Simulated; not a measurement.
**C3H6B2: molecular dynamics**

Purpose: to follow the molecule's vibrations and see whether its bonds hold. The start is relaxed first. Runs: 93 steps of 0.5 fs under a Nosé-Hoover thermostat at 2000 K; 122 steps of 1 fs under a Nosé-Hoover thermostat at 200 K. SMILES of the start: CBC1=CB1.

Method: UKS r2SCAN/6-31G.

### Step 1. The structure to begin with

Bond lengths: C1–B2 1.548 Å, B2–C3 1.551 Å, C3–C4 1.395 Å, C3–B5 1.525 Å, C4–B5 1.427 Å, C1–H6 1.172 Å, C1–H7 1.072 Å, C1–H8 1.115 Å, B2–H9 1.205 Å, C4–H10 1.131 Å, B5–H11 1.155 Å. Angles (14 of 18 angles, heavy atoms first): C1–B2–C3 118.2°, B2–C3–C4 153.6°, B2–C3–B5 147.9°, C4–C3–B5 58.3°, C3–C4–B5 65.4°, C3–B5–C4 56.3°, C1–B2–H9 120.2°, C3–B2–H9 121.6°, B2–C1–H6 109.0°, B2–C1–H7 113.1°, B2–C1–H8 108.4°, C3–C4–H10 142.1°, B5–C4–H10 152.4°, C3–B5–H11 151.3°.

Structure file:

```xyz
11

C    -1.3803    0.7924    0.9263
B     0.0171    0.9426    0.2778
C     0.6374   -0.2952   -0.4204
C     0.6603   -1.6402   -0.7915
B     1.8314   -0.9059   -1.1462
H    -1.7180    1.8313    1.3501
H    -1.4016    0.0672    1.7151
H    -2.1208    0.5733    0.1214
H     0.6164    1.9841    0.3646
H     0.0262   -2.5762   -0.7923
H     2.8975   -0.8305   -1.5843
```

### Step 2. Relaxing the start

input.yaml reads:

```yaml
crystal:
  periodic: [false, false, false]
  atoms:
    - { symbol: C, position_ang: [-1.3803, 0.7924, 0.9263] }
    - { symbol: B, position_ang: [0.0171, 0.9426, 0.2778] }
    - { symbol: C, position_ang: [0.6374, -0.2952, -0.4204] }
    - { symbol: C, position_ang: [0.6603, -1.6402, -0.7915] }
    - { symbol: B, position_ang: [1.8314, -0.9059, -1.1462] }
    - { symbol: H, position_ang: [-1.718, 1.8313, 1.3501] }
    - { symbol: H, position_ang: [-1.4016, 0.0672, 1.7151] }
    - { symbol: H, position_ang: [-2.1208, 0.5733, 0.1214] }
    - { symbol: H, position_ang: [0.6164, 1.9841, 0.3646] }
    - { symbol: H, position_ang: [0.0262, -2.5762, -0.7923] }
    - { symbol: H, position_ang: [2.8975, -0.8305, -1.5843] }
magnetization:
  spin_polarized: true
basis:
  gaussian: { orbitals: "6-31G" }
hamiltonian:
  xc: r2scan
relax:
  f_tol: 0.02
  max_steps: 40
```

On the command line:

```
> dft run input.yaml --threads 1 --pin off --max-ram 2048MiB --backend cpu --events-out ev --progress --plain --runs-dir out
```

The log of the run, cut to the lines that bear on the results:

```text
Warning: RAYON_NUM_THREADS=1 ignored (pool sized by the plan → 1); use --threads N
[...]
Functional definition: r2SCAN
[...]
879 factors; integrals over basis functions are off by at most 2.2e-4 eV
[...]
mean field -4554.59698449 eV, -167.3783519634 hartree, gradient 5.4e-5 eV, S^2 0.000000; 0 other end points of the search recorded, 0 dependent functions left out
[...]
reference -4554.59699288 eV, -167.3783522716 hartree; 17, 17 occupied and 40, 40 virtual orbitals, 879 factors
relax step   1: F+E_penalty+E_count = -4554.59698449 eV  Δ(F+E_penalty+E_count) = +0.000e0 eV  max|allowed force component| = 3.449e0 eV/Å  Δτ_max = 0.0000 Å  (28 SCF iters, accepted)
[...]
relax step   4: F+E_penalty+E_count = -4554.99769790 eV  Δ(F+E_penalty+E_count) = -9.741e-3 eV  max|allowed force component| = 4.070e-1 eV/Å  Δτ_max = 0.1875 Å  (30 SCF iters, accepted)
[...]
relax step   7: F+E_penalty+E_count = -4555.13680552 eV  Δ(F+E_penalty+E_count) = -5.318e-2 eV  max|allowed force component| = 7.065e-1 eV/Å  Δτ_max = 0.1974 Å  (31 SCF iters, accepted)
[...]
relax step  10: F+E_penalty+E_count = -4555.44028180 eV  Δ(F+E_penalty+E_count) = -7.194e-2 eV  max|allowed force component| = 2.890e-1 eV/Å  Δτ_max = 0.1985 Å  (30 SCF iters, accepted)
[...]
relax step  13: F+E_penalty+E_count = -4555.51190273 eV  Δ(F+E_penalty+E_count) = -2.252e-2 eV  max|allowed force component| = 5.082e-1 eV/Å  Δτ_max = 0.0914 Å  (28 SCF iters, accepted)
[...]
relax step  14: F+E_penalty+E_count = -4555.48485908 eV  Δ(F+E_penalty+E_count) = +2.704e-2 eV  max|allowed force component| = 5.517e-1 eV/Å  Δτ_max = 0.2000 Å  (30 SCF iters, rejected (line search))
[...]
879 factors; integrals over basis functions are off by at most 2.1e-4 eV
mean field -4555.52987917 eV, -167.4126352103 hartree, gradient 1.5e-5 eV, S^2 0.000000; 0 other end points of the search recorded, 0 dependent functions left out
[...]
reference -4555.52988751 eV, -167.4126355168 hartree; 17, 17 occupied and 40, 40 virtual orbitals, 879 factors
```

### Step 3. The log goes on: start relaxed

The log, continued, cut to the lines that bear on the results:

```text
relax step  15: F+E_penalty+E_count = -4555.52987917 eV  Δ(F+E_penalty+E_count) = -1.798e-2 eV  max|allowed force component| = 1.433e-1 eV/Å  Δτ_max = 0.0999 Å  (30 SCF iters, accepted)
[...]
relax step  18: F+E_penalty+E_count = -4555.53748345 eV  Δ(F+E_penalty+E_count) = +3.992e-4 eV  max|allowed force component| = 2.162e-1 eV/Å  Δτ_max = 0.0942 Å  (27 SCF iters, rejected (line search))
[...]
relax step  21: F+E_penalty+E_count = -4555.53897503 eV  Δ(F+E_penalty+E_count) = -3.866e-4 eV  max|allowed force component| = 4.456e-2 eV/Å  Δτ_max = 0.0493 Å  (26 SCF iters, accepted)
[...]
relax step  24: F+E_penalty+E_count = -4555.53928942 eV  Δ(F+E_penalty+E_count) = -1.123e-4 eV  max|allowed force component| = 1.754e-2 eV/Å  Δτ_max = 0.0155 Å  (26 SCF iters, accepted)
[...]
Atom 1 at    -0.358490     0.817054    -0.143013 Å, force    -0.000868     0.001019     0.011526 eV/Å
Atom 2 at     0.465522    -0.323719    -0.647086 Å, force     0.000662    -0.003831    -0.001658 eV/Å
Atom 3 at     0.691394    -1.483312    -1.365969 Å, force    -0.004792     0.004795    -0.002844 eV/Å
Atom 4 at     1.848182    -0.997272    -0.633431 Å, force     0.001263    -0.001211     0.000307 eV/Å
Atom 5 at    -0.808984     1.579676     1.876683 Å, force    -0.002107    -0.006215    -0.004867 eV/Å
Atom 6 at    -1.105643    -0.175330     1.747640 Å, force    -0.000219     0.002502    -0.001189 eV/Å
Atom 7 at    -2.215819     1.008594     1.007021 Å, force     0.006754    -0.001367     0.002573 eV/Å
Atom 8 at    -0.346397     1.836277    -0.783799 Å, force    -0.000394     0.001020    -0.003057 eV/Å
Atom 9 at     0.096178    -2.116765    -2.008719 Å, force     0.001689    -0.002485     0.001110 eV/Å
Atom 10 at     2.957613    -0.978908    -0.238035 Å, force     0.001939     0.000549     0.000729 eV/Å
Dipole moment:    -0.196826    -0.024542     0.040090 e Å
```

Wall time 2.9 min (1 thread of Arm Neoverse V2, shared host); peak memory 0.18 GiB.

Step by step:

```
step  energy from step 1 (eV)  largest force component (eV/Å)
   1                   0.0000                          3.4487
   2                  -0.3383                          1.0917
   3                  -0.3910                          0.5194
   4                  -0.4007                          0.4070
   5                  -0.4411                          0.1715
   6                  -0.4866                          0.4099
   7                  -0.5398                          0.7065
   8                  -0.6542                          0.5375
   9                  -0.7714                          0.4112
  10                  -0.8433                          0.2890
  11                  -0.8907                          0.4022
  12                  -0.8924                          0.6367
  13                  -0.9149                          0.5082
 14x                  -0.8879                          0.5517
  15                  -0.9329                          0.1433
  16                  -0.9389                          0.0796
  17                  -0.9409                          0.0366
 18x                  -0.9405                          0.2162
 19x                  -0.9389                          0.1033
  20                  -0.9416                          0.0085
  21                  -0.9420                          0.0446
 22x                  -0.9420                          0.0505
  23                  -0.9422                          0.0204
  24                  -0.9423                          0.0175
  25                  -0.9424                          0.0219
  26                  -0.9424                          0.0115
```

Step 1 is the start. 4 steps were tried and not accepted (14, 18, 19, 22; marked x where the table lists them).

After: Bond lengths: C1–B2 1.571 Å, B2–C3 1.495 Å, C3–C4 1.383 Å, C3–B5 1.538 Å, C4–B5 1.453 Å, C1–H6 1.101 Å, C1–H7 1.095 Å, C1–H8 1.102 Å, B2–H9 1.204 Å, C4–H10 1.081 Å, B5–H11 1.178 Å. Angles (14 of 18 angles, heavy atoms first): C1–B2–C3 123.4°, B2–C3–C4 154.9°, B2–C3–B5 145.8°, C4–C3–B5 59.4°, C3–C4–B5 65.6°, C3–B5–C4 55.0°, C1–B2–H9 119.0°, C3–B2–H9 117.5°, B2–C1–H6 110.0°, B2–C1–H7 114.9°, B2–C1–H8 109.0°, C3–C4–H10 135.3°, B5–C4–H10 159.1°, C3–B5–H11 147.4°.

### Step 4. Run 1

93 steps of 0.5 fs under a Nosé-Hoover thermostat at 2000 K, from the relaxed start.

input.yaml reads:

```yaml
crystal:
  periodic: [false, false, false]
  atoms:
    - { symbol: C, position_ang: [-1.157957, 0.776605, 1.209307] }
    - { symbol: B, position_ang: [-0.35849, 0.817054, -0.143013] }
    - { symbol: C, position_ang: [0.465522, -0.323719, -0.647086] }
    - { symbol: C, position_ang: [0.691394, -1.483312, -1.365969] }
    - { symbol: B, position_ang: [1.848182, -0.997272, -0.633431] }
    - { symbol: H, position_ang: [-0.808984, 1.579676, 1.876683] }
    - { symbol: H, position_ang: [-1.105643, -0.17533, 1.74764] }
    - { symbol: H, position_ang: [-2.215819, 1.008594, 1.007021] }
    - { symbol: H, position_ang: [-0.346397, 1.836277, -0.783799] }
    - { symbol: H, position_ang: [0.096178, -2.116765, -2.008719] }
    - { symbol: H, position_ang: [2.957613, -0.978908, -0.238035] }
magnetization:
  spin_polarized: true
basis:
  gaussian: { orbitals: "6-31G" }
hamiltonian:
  xc: r2scan
md:
  timestep: 0.5
  n_steps: 93
  ensemble: nvt_nose_hoover
  temperature: 2000.0
  initial_velocities: maxwell_boltzmann
  seed: 450961
  nose_hoover: { tau: 300.0, chain_length: 5 }
```

On the command line:

```
> dft run input.yaml --threads 1 --pin off --max-ram 2048MiB --backend cpu --events-out ev --progress --plain --runs-dir out
```

The log of the run, cut to the lines that bear on the results:

```text
Warning: RAYON_NUM_THREADS=1 ignored (pool sized by the plan → 1); use --threads N
[...]
[... 1 set-up line as earlier in the session ...]
[...]
879 factors; integrals over basis functions are off by at most 2.1e-4 eV
[...]
mean field -4555.53942386 eV, -167.4129859714 hartree, gradient 1.8e-5 eV, S^2 0.000000; 0 other end points of the search recorded, 0 dependent functions left out
[...]
reference -4555.53943218 eV, -167.4129862769 hartree; 17, 17 occupied and 40, 40 virtual orbitals, 879 factors
md step     0: t =     0.00 fs  T =  2000.0 K  F+E_penalty+E_count = -4555.53942386 eV  E_kin = 2.326680 eV  conserved = -4553.21274388 eV  (29 SCF iters)
[...]
md step    11: t =     5.50 fs  T =   895.3 K  F+E_penalty+E_count = -4554.24601669 eV  E_kin = 1.041580 eV  conserved = -4553.20452649 eV  (28 SCF iters)
[...]
md step    22: t =    11.00 fs  T =  1303.2 K  F+E_penalty+E_count = -4554.72417490 eV  E_kin = 1.516119 eV  conserved = -4553.20860782 eV  (28 SCF iters)
[...]
md step    33: t =    16.50 fs  T =  1194.3 K  F+E_penalty+E_count = -4554.59480900 eV  E_kin = 1.389411 eV  conserved = -4553.20695127 eV  (28 SCF iters)
[...]
md step    44: t =    22.00 fs  T =  1361.6 K  F+E_penalty+E_count = -4554.78857209 eV  E_kin = 1.583951 eV  conserved = -4553.20751007 eV  (28 SCF iters)
md step    45: t =    22.50 fs  T =  1297.5 K  F+E_penalty+E_count = -4554.71163487 eV  E_kin = 1.509381 eV  conserved = -4553.20531389 eV  (28 SCF iters)
```

### Step 5. More of the same log: dynamics from the start

The log, continued, cut to the lines that bear on the results:

```text
md step    46: t =    23.00 fs  T =  1211.5 K  F+E_penalty+E_count = -4554.60952103 eV  E_kin = 1.409360 eV  conserved = -4553.20338626 eV  (29 SCF iters)
[...]
md step    58: t =    29.00 fs  T =   836.8 K  F+E_penalty+E_count = -4554.17215672 eV  E_kin = 0.973480 eV  conserved = -4553.20389130 eV  (28 SCF iters)
[...]
md step    70: t =    35.00 fs  T =   810.8 K  F+E_penalty+E_count = -4554.13804139 eV  E_kin = 0.943251 eV  conserved = -4553.20198876 eV  (29 SCF iters)
[...]
md step    82: t =    41.00 fs  T =  1128.2 K  F+E_penalty+E_count = -4554.50412960 eV  E_kin = 1.312427 eV  conserved = -4553.20181145 eV  (29 SCF iters)
[...]
md step    92: t =    46.00 fs  T =   969.0 K  F+E_penalty+E_count = -4554.31591150 eV  E_kin = 1.127312 eV  conserved = -4553.20193930 eV  (29 SCF iters)
[...]
Atom 1 at    -0.482714     0.846653    -0.185809 Å, force     0.499823    -1.668653    -3.339077 eV/Å
Atom 2 at     0.512729    -0.217112    -0.729443 Å, force     0.293300    -0.588797     0.752025 eV/Å
Atom 3 at     0.703803    -1.509457    -1.278796 Å, force    -2.543764    -1.559557    -0.062812 eV/Å
Atom 4 at     1.873087    -0.948065    -0.571571 Å, force    -0.305646    -0.319816    -1.254490 eV/Å
Atom 5 at    -0.612889     0.060267     1.948447 Å, force     0.543822     0.455676     0.007012 eV/Å
Atom 6 at    -2.143730     0.378598     1.262633 Å, force    -0.446374     0.110445    -0.529926 eV/Å
Atom 7 at    -1.108515     1.761891     1.308440 Å, force    -0.157567     0.771884     1.874522 eV/Å
Atom 8 at    -0.807594     1.728401    -1.040500 Å, force     0.217551    -0.623678     1.261436 eV/Å
Atom 9 at    -0.094398    -2.410503    -1.687042 Å, force     2.475770     2.901321     0.977026 eV/Å
Atom 10 at     3.035069    -1.095503    -0.364717 Å, force    -0.257736     0.351908     0.366934 eV/Å
Dipole moment:    -0.269523     0.022290     0.203799 e Å
```

Wall time 10 min (1 thread of Arm Neoverse V2, shared host); peak memory 0.17 GiB.

### Step 6. Frames and traces

One step in 7; energies are changes from step 0:

```
time (fs)  T (K)  potential energy change (meV/atom)  conserved energy change (meV/atom)
      0.0   2000                                 0.0                                0.00
      3.5    994                               107.4                                1.08
      7.0    791                               128.2                                0.35
     10.5   1280                                76.3                                0.14
     14.0   1068                                99.6                                0.94
     17.5   1082                                97.6                                0.38
     21.0   1321                                72.3                                0.19
     24.5   1039                               103.1                                1.06
     28.0   1152                                90.4                                0.23
     31.5    980                               108.7                                0.23
     35.0    811                               127.4                                0.98
     38.5   1229                                82.6                                0.25
     42.0   1382                                66.5                                0.23
     45.5   1013                               106.6                                0.98
     46.5    949                               113.3                                0.96
```

time (fs), T (K) and a bar:
```
      0.0       2000 ##############################
      2.0       1442 ##################
      4.0        921 #######
      6.0        902 #######
      8.0        583 
     10.0       1172 ############
     12.0       1204 #############
     14.0       1068 ##########
     16.0       1186 #############
     18.0        957 ########
     20.0       1006 #########
     22.0       1362 ################
     24.5       1039 ##########
     26.5       1183 #############
     28.5       1017 #########
     30.5        711 ###
     32.5       1039 ##########
     34.5        827 #####
     36.5        925 #######
     38.5       1229 ##############
     40.5       1038 ##########
     42.5       1433 ##################
     44.5       1164 ############
     46.5        949 ########
```

### Step 7. Snapshots as a file

Extended XYZ, with forces in eV/Å:

```xyz
11
time_fs=6.0 T=902 dE=1.2837
C    -1.145    0.771    1.176    1.774   -0.630    1.726
B    -0.275    0.750   -0.215   -5.521    4.878    2.902
C     0.459   -0.331   -0.607    1.403   -0.503   -0.866
C     0.673   -1.417   -1.353   -0.366   -3.474   -1.332
B     1.800   -0.962   -0.591    1.952   -0.766   -0.498
H    -0.629    1.251    2.099   -0.594    0.647   -1.738
H    -1.161   -0.207    1.722   -0.865   -0.129   -1.058
H    -2.132    1.226    0.958    0.400   -0.319    0.584
H    -0.768    1.751   -0.788    1.456   -0.775   -0.362
H     0.083   -2.156   -1.925    0.318    0.861    0.231
H     2.955   -1.015   -0.391    0.044    0.210    0.413
11
time_fs=11.5 T=1267 dE=0.8599
C    -1.099    0.748    1.171   -0.867   -0.686   -0.685
B    -0.327    0.793   -0.208   -2.342   -0.548    1.734
C     0.479   -0.339   -0.587   -0.453    2.244    0.173
C     0.661   -1.416   -1.357   -0.822   -4.139   -1.434
B     1.806   -0.949   -0.565    1.645   -1.278   -1.214
H    -0.555    1.187    1.974    0.744    0.370    1.081
H    -1.405   -0.292    1.461    0.397    0.690   -0.093
H    -2.002    1.351    1.048   -0.229    0.011    0.208
H    -0.808    1.544   -0.931    0.382    1.317   -1.201
H    -0.011   -2.183   -1.932    1.392    1.876    0.951
H     2.966   -0.993   -0.419    0.151    0.144    0.480
11
time_fs=17.5 T=1082 dE=1.0734
C    -1.067    0.722    1.167   -1.919    3.116    2.086
B    -0.456    0.846   -0.175    1.856   -1.011   -4.576
C     0.496   -0.306   -0.569   -0.117   -0.204   -0.801
C     0.657   -1.477   -1.367    2.203    2.583    3.049
B     1.854   -0.972   -0.574   -0.888   -0.651   -1.333
H    -0.353    1.127    1.983   -0.932   -1.744   -0.798
H    -1.583   -0.248    1.165    0.705   -0.228    1.152
H    -1.894    1.477    1.235    0.206   -0.416    0.174
H    -0.653    1.557   -1.258    0.058   -0.317    2.009
H    -0.003   -2.046   -1.934   -0.951   -1.011   -1.041
H     3.010   -0.929   -0.307   -0.221   -0.117    0.081
11
time_fs=23.0 T=1211 dE=0.9299
C    -1.083    0.754    1.193   -1.103    0.008   -0.477
B    -0.534    0.862   -0.240    3.015   -2.651    0.381
C     0.506   -0.272   -0.568    0.042   -1.500   -1.036
C     0.689   -1.498   -1.321   -2.368    0.884   -1.168
B     1.883   -1.011   -0.615   -0.815    0.585    0.296
H    -0.294    0.707    1.932    0.402    0.051    0.231
H    -1.556   -0.244    1.194   -0.224    0.138    0.407
H    -1.801    1.521    1.453   -0.355    0.164    0.355
H    -0.501    1.569   -1.132   -0.806    1.649   -0.920
H    -0.104   -2.011   -2.102    2.398    0.973    2.256
H     2.987   -0.901   -0.177   -0.186   -0.301   -0.324
11
time_fs=29.0 T=837 dE=1.3673
C    -1.122    0.793    1.224    0.953   -2.734   -0.064
B    -0.533    0.822   -0.320    1.067    1.769    1.490
C     0.516   -0.272   -0.596   -0.379   -0.194   -0.758
C     0.694   -1.478   -1.274    1.987    2.681    2.312
B     1.892   -1.036   -0.652   -0.210    1.179    1.420
H    -0.248    0.293    1.820   -0.622    2.059   -0.350
H    -1.625   -0.209    1.347   -0.953    0.633   -0.542
H    -1.727    1.563    1.772    0.923   -0.484   -0.786
H    -0.557    1.898   -1.052   -0.228   -1.734    0.806
H     0.146   -1.938   -1.935   -3.046   -3.011   -3.314
H     2.930   -0.960   -0.127    0.508   -0.164   -0.213
11
time_fs=35.0 T=811 dE=1.4014
C    -1.144    0.763    1.240   -0.289   -1.314   -1.956
B    -0.498    0.817   -0.345   -0.519    0.590    3.287
C     0.515   -0.270   -0.641   -0.690    2.223    0.447
C     0.691   -1.442   -1.238   -1.913   -5.700   -4.806
B     1.903   -1.024   -0.642    0.643    0.976    1.496
H    -0.267    0.390    1.698    1.064   -1.005    1.252
H    -1.948   -0.008    1.347    0.596    0.127   -0.214
H    -1.462    1.567    1.887   -0.237    1.184   -0.730
H    -0.691    1.851   -0.862    0.144    0.234   -1.025
H     0.122   -2.253   -2.016    1.279    2.539    2.528
H     2.986   -1.073   -0.167   -0.079    0.146   -0.279
11
time_fs=40.5 T=1038 dE=1.1434
C    -1.150    0.705    1.224    2.808    2.048    0.250
B    -0.476    0.831   -0.282   -1.342    0.621    1.080
C     0.502   -0.232   -0.680    1.170   -1.610   -0.610
C     0.669   -1.497   -1.279    5.270    6.039    4.515
B     1.916   -0.987   -0.598   -2.498   -0.140   -0.957
H    -0.223    0.344    1.816   -2.027   -0.725   -0.271
H    -2.140    0.226    1.284    0.674   -0.381    0.276
H    -1.225    1.750    1.707   -0.465   -1.042   -1.032
H    -0.797    1.818   -0.929    0.431   -0.544   -0.039
H     0.191   -2.190   -1.727   -3.816   -4.618   -3.274
H     3.048   -1.138   -0.271   -0.206    0.352    0.062
11
time_fs=46.5 T=949 dE=1.2466
C    -1.102    0.686    1.202   -0.319    0.169   -0.053
B    -0.483    0.847   -0.186    0.500   -1.669   -3.339
C     0.513   -0.217   -0.729    0.293   -0.589    0.752
C     0.704   -1.510   -1.279   -2.544   -1.560   -0.063
B     1.873   -0.948   -0.572   -0.306   -0.320   -1.254
H    -0.613    0.060    1.948    0.544    0.456    0.007
H    -2.144    0.379    1.263   -0.446    0.110   -0.530
H    -1.109    1.762    1.308   -0.158    0.772    1.875
H    -0.808    1.728   -1.040    0.218   -0.624    1.261
H    -0.094   -2.410   -1.687    2.476    2.901    0.977
H     3.035   -1.095   -0.365   -0.258    0.352    0.367
```

On run 1: Against a set 2000 K the second half averages 1052 K with a spread of 183 K; 102 meV/atom has gone into potential energy, and a thermostat that acts over some 300 fs has not made it up in 46 fs. The conserved energy strays from its start by at most 1.57 meV/atom, 1.4 % of the mean kinetic energy, which is good for a step of 0.5 fs. The bonds all hold.

(Continued in part 2 of 2.)
